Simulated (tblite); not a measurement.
# GFN2-xTB run of C2H6AlOS− (SMILES CO[C]([AlH3-])=S)

Aim: the energy change on altering one bond length of C2H6AlOS− at GFN2-xTB, from 2 runs. 

The results are computed with tblite 0.8.0.

5 further runs of the same task are left out: 5 set aside as unsound or not needed.

**1. The molecule**

C2H6AlOS−: 11 atoms, total charge -1, spin state singlet. As SMILES, `CO[C]([AlH3-])=S`. The shape comes from GFN2-xTB, which is rough for such elements, and wasn't checked as a minimum. This is one conformer, not always the lowest.

Bond lengths: C1–O2 1.410 Å, O2–C3 1.348 Å, C3–Al4 2.049 Å, C3–S5 1.650 Å, C1–H6 1.091 Å, C1–H7 1.094 Å, C1–H8 1.094 Å, Al4–H9 1.617 Å, Al4–H10 1.579 Å, Al4–H11 1.618 Å. Some angles: C1–O2–C3 113.0°, O2–C3–Al4 132.6°, O2–C3–S5 115.2°, Al4–C3–S5 112.2°, O2–C1–H6 107.0°, O2–C1–H7 110.4°, O2–C1–H8 110.4°, C3–Al4–H9 102.4°, C3–Al4–H10 111.0°, C3–Al4–H11 102.4°.

**2. Energy and forces at GFN2-xTB**

Input file run.py:

```python
import json
import numpy as np
from tblite.interface import Calculator
from tblite.interface import symbols_to_numbers

geometry = """
C      0.232480    -0.815130     1.468560
O      0.647160     0.523710     1.313890
C      0.386280     1.018370     0.087450
Al    -0.484530     0.204800    -1.579120
S      0.846150     2.585140    -0.149760
H      0.514580    -1.122000     2.476610
H      0.717920    -1.452160     0.723670
H     -0.849880    -0.896410     1.333120
H     -1.943820    -0.227910    -1.032720
H     -0.531870     1.251390    -2.761060
H      0.465530    -1.069800    -1.880630
"""
lines = [l.split() for l in geometry.strip().splitlines()]
symbols = [l[0] for l in lines]
numbers = np.array(symbols_to_numbers(symbols))
positions = np.array([l[1:4] for l in lines], float) / 0.52917721

tb = Calculator("GFN2-xTB", numbers, positions, charge=-1, uhf=0)
tb.set("verbosity", 0)
tb.set("accuracy", 0.1)
tb.add("spin-polarization", 1.0)
wfn = tb.singlepoint()

print(f"total energy: {wfn.get('energy') * 27.211386:.8f} eV")
eps = np.atleast_2d(wfn.get("orbital-energies")) * 27.211386
occ = np.atleast_2d(wfn.get("orbital-occupations"))
filled = occ.sum(axis=0) if eps.shape[0] == 1 else occ[0]
homo = np.nonzero(filled > 0.5)[0].max()
print(f"HOMO {eps[0, homo]:.4f} eV")
if homo + 1 < eps.shape[1]:
    print(f"LUMO {eps[0, homo + 1]:.4f} eV, gap {eps[0, homo + 1] - eps[0, homo]:.4f} eV")
mu = wfn.get("dipole") * 2.541746
print(f"Dipole moment: {np.linalg.norm(mu):.4f} D, components " + " ".join(f"{c:.4f}" for c in mu))
q = wfn.get("charges")
g = wfn.get("gradient")
print("atom     charge      dE/dx        dE/dy        dE/dz   (Eh/bohr)")
for i, s in enumerate(symbols):
    print(f"{s:<2}{i + 1:<3} {q[i]:9.4f} {g[i, 0]:12.7f} {g[i, 1]:12.7f} {g[i, 2]:12.7f}")
print(f"gradient norm {np.linalg.norm(g):.6f} Eh/bohr")
out = {k: np.asarray(wfn.get(k)).tolist() for k in ("energy", "gradient", "charges", "dipole", "orbital-energies", "orbital-occupations")}
out.update(symbols=symbols, positions=(positions * 0.529177210903).tolist())
json.dump(out, open("results.json", "w"))
```

On the command line:

```sh
python run.py
```

The log of the run:

```text
total energy: -434.15307365 eV
HOMO -4.9532 eV
LUMO -3.3155 eV, gap 1.6377 eV
Dipole moment: 9.0126 D, components -0.4632 -7.0118 5.6433
atom     charge      dE/dx        dE/dy        dE/dz   (Eh/bohr)
C 1      0.0462   -0.0000642   -0.0001149    0.0000099
O 2     -0.2611    0.0000300   -0.0000829    0.0001476
C 3      0.0868   -0.0000475   -0.0000404   -0.0002102
Al4      0.2873   -0.0001073    0.0000583    0.0000433
S 5     -0.4441    0.0000839    0.0001669    0.0000780
H 6      0.0328    0.0000171    0.0001307   -0.0000520
H 7      0.0504    0.0000100    0.0000072   -0.0000058
H 8      0.0482    0.0000178   -0.0000028   -0.0000617
H 9     -0.3010    0.0000246   -0.0000466    0.0000219
H 10    -0.2436    0.0000368   -0.0000595    0.0000074
H 11    -0.3020   -0.0000012   -0.0000158    0.0000215
gradient norm 0.000431 Eh/bohr
```

Wall time 0.1 s (1 thread of Intel Xeon 6975P-C (Granite Rapids), shared host).

**3. The distorted shape**

Input file run.py:

```python
import json
import numpy as np
from ase import Atoms
from ase.units import Bohr
from tblite.ase import TBLite
from ase.units import Debye

mol = Atoms(["C", "O", "C", "Al", "S", "H", "H", "H", "H", "H", "H"], positions=Bohr * np.array([
    [0.047534, -2.805310, 2.921309],
    [1.222955, 0.989668, 2.482892],
    [0.729963, 1.924440, 0.165257],
    [-0.915629, 0.387016, -2.984104],
    [1.598992, 4.885207, -0.283005],
    [0.580626, -3.385210, 4.826247],
    [0.964883, -4.009122, 1.513671],
    [-1.997830, -2.958907, 2.665364],
    [-3.673287, -0.430687, -1.951558],
    [-1.005089, 2.364784, -5.217647],
    [0.879724, -2.021629, -3.553876],
]))
start = mol.get_positions()

mol.calc = TBLite(
    method="GFN2-xTB",
    charge=-1,
    multiplicity=1,
    accuracy=0.1,
    spin_polarization=1.0,
    verbosity=0,
)
print(f"E: {mol.get_potential_energy():.6f} eV")
print(f"Dipole: {np.linalg.norm(mol.get_dipole_moment()) / Debye:.4f} D")
for a, q in zip(mol, mol.get_charges()):
    print(f"{a.symbol}{a.index + 1} {q:+.4f}")
print("Forces (eV/angstrom):")
for a, F in zip(mol, mol.get_forces()):
    print(f"{a.symbol:<2} {F[0]:11.6f} {F[1]:11.6f} {F[2]:11.6f}")
json.dump(dict(energy=mol.get_potential_energy(), forces=mol.get_forces().tolist(), dipole=mol.get_dipole_moment().tolist(), charges=mol.get_charges().tolist(),
               symbols=mol.get_chemical_symbols(), start=start.tolist(), final=mol.positions.tolist()), open("results.json", "w"))
```

On the command line:

```sh
python run.py
```

The log of the run:

```text
E: -431.681418 eV
Dipole: 7.7770 D
C1 -0.0544
O2 -0.3347
C3 +0.1415
Al4 +0.3085
S5 -0.4055
H6 +0.0416
H7 +0.0573
H8 +0.0559
H9 -0.2856
H10 -0.2378
H11 -0.2866
Forces (eV/angstrom):
C     0.119116    0.612402   -0.252266
O    -1.740393   -1.607944   -3.318539
C     0.970061   -1.524216    4.259955
Al   -0.101236   -0.194312   -0.120351
S    -0.073173    0.212882   -0.423054
H     0.150725    0.704828   -0.264728
H     0.146555    0.859801    0.091892
H     0.451958    0.751414   -0.026368
H     0.082812    0.050998   -0.007667
H     0.022240    0.044198    0.028914
H    -0.028665    0.089949    0.032213
```

Wall time 0.12 s (1 thread of Intel Xeon 6975P-C (Granite Rapids), shared host).

**4. Outcome**

Level: GFN2-xTB.

```
                                                         quantity         value
                                        first shape: total energy  -15.95483 Eh
                                         first shape: HOMO energy      -4.95 eV
                                         first shape: LUMO energy      -3.32 eV
                                       first shape: HOMO–LUMO gap       1.64 eV
                            first shape: largest force on an atom    0.011 eV/Å
                                    distorted shape: total energy  -15.86400 Eh
                        distorted shape: largest force on an atom    4.627 eV/Å
energy change with the C1–O2 bond stretched from 1.410 to 2.115 Å      2.472 eV
```

What this shows: With the C1–O2 bond stretched from 1.410 to 2.115 Å the energy rises by 2.47 eV (238 kJ/mol). Mulliken charges (first shape) run from -0.44 on S5 to +0.29 on Al4.
